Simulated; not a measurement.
**SrMo: one candidate structure**

Where does SrMo go from the start given, cinnabar type (P3_221, No. 154)?

Computed with an electronic-structure code (DFT PBE, scalar-relativistic, plane waves, PAW, unless a step's input says otherwise).

## 1. Starting point

Symmetry: P3_221, No. 154, trigonal system. The conventional cell has a = 4.181 Å, b = 4.181 Å, c = 9.577 Å, α = 90.00°, β = 90.00°, γ = 120.00°. Sr (site symmetry 2) has 2 Mo at 2.39 Å as nearest neighbours. Around Mo (site symmetry 2) lie 2 Sr at 2.39 Å.

Coordinates:

```
Sr Mo
1.0
     4.18056    0.00000    0.00000
    -2.09028    3.62047    0.00000
     0.00000    0.00000    9.57746
Sr Mo
3 3
Direct
  0.71980 0.00000 0.66667
  0.00000 0.71980 0.33333
  0.28020 0.28020 0.00000
  0.48890 0.00000 0.16667
  0.00000 0.48890 0.83333
  0.51110 0.51110 0.50000
```

## 2. A first look at the start

Input file input.yaml:

```yaml
crystal:
  lattice:
    - [4.1805581882, 0.0, 0.0]
    - [-2.0902790942, 3.6204695931, 0.0]
    - [0.0, 0.0, 9.5774574327]
  atoms:
    - { symbol: Sr, position: [0.7198, 0.0, 0.6666666667] }
    - { symbol: Sr, position: [0.0, 0.7198, 0.3333333333] }
    - { symbol: Sr, position: [0.2802, 0.2802, 0.0] }
    - { symbol: Mo, position: [0.4889, 0.0, 0.1666666667] }
    - { symbol: Mo, position: [0.0, 0.4889, 0.8333333333] }
    - { symbol: Mo, position: [0.5111, 0.5111, 0.5] }
basis:
  ecutwfc: 420
kpoints:
  mp_grid: { grid: [6, 6, 2] }
hamiltonian:
  xc: pbe
scf:
  occupations: { method: gaussian, width: 0.1 }
  lower_state_search: "off"
output:
  forces: true
  stress: true
  eigenvalues: true
```

Started as:

```sh
$ dft run input.yaml --threads 1 --pin off --max-ram 2560MiB --backend cpu --events-out ev --progress --plain --runs-dir out
```

What it wrote, cut to the lines that bear on the results:

```text
Warning: RAYON_NUM_THREADS=1 ignored (pool sized by the plan → 1); use --threads N
[...]
Pseudopotentials: kind: paw
Pseudopotential: Sr, paw, valence charge 10, recommended cutoff 420 eV (normal), Sr.paw
Pseudopotential: Mo, paw, valence charge 14, recommended cutoff 420 eV (normal), Mo.paw
Functional definition: PBE
[...]
Crystal: 6 atoms, lattice volume = 144.960 Å³
Basis set: ecut = 420 eV, 2823 PW (Γ), exchange–correlation on 60×60×144 points (8 copies of the dense FFT grid, shifted against one another)
Bands: 44, of which v1, the nominal top of the filled ones, is band 36 counted from 1 (35 counted from 0)
Symmetry: 6 space group operations
Space group: P3221 (ITA 154), of the structure as read, at distance tolerance 5.3e-5 Å
[...]
SCF converged after 8 iterations
Free energy (F): -25483.303911 eV
[...]
E sigma→0 (E₀):  -25483.275146 eV
Entropy (-TS):   -0.057530 eV (-9.588 meV/atom)
Fermi energy:    11.991890 eV
[...]
--- Forces (eV/Å), atoms counted from 1 ---
  atom   1  Sr     0.06243716     0.00000000    -0.00000000
  atom   2  Sr    -0.03121858     0.05407217     0.00000000
  atom   3  Sr    -0.03121858    -0.05407217     0.00000000
  atom   4  Mo     2.81087567     0.00000000    -0.00000000
  atom   5  Mo    -1.40543784     2.43428974     0.00000000
  atom   6  Mo    -1.40543784    -2.43428974     0.00000000
[...]
--- Stress (GPa, compression-positive) ---
       12.576890       0.000000      -0.000000
        0.000000      12.576890      -0.000000
       -0.000000      -0.000000      14.045087
  P = ⅓ Tr σ = 13.0663 GPa (130.663 kbar)
--- Band table (eV; the first three rows and the last of 14) ---
[...]
```

Wall time 12 s (1 thread of AMD EPYC 7R43 (Zen 3), shared host); peak memory 0.42 GiB.

The probe gives pressure 13.1 GPa, largest force 2.81 eV/Å, gap on this mesh none (metal). Stress or forces are large, so a loose relaxation on a coarse mesh comes first.

[end of part 1 of 4]
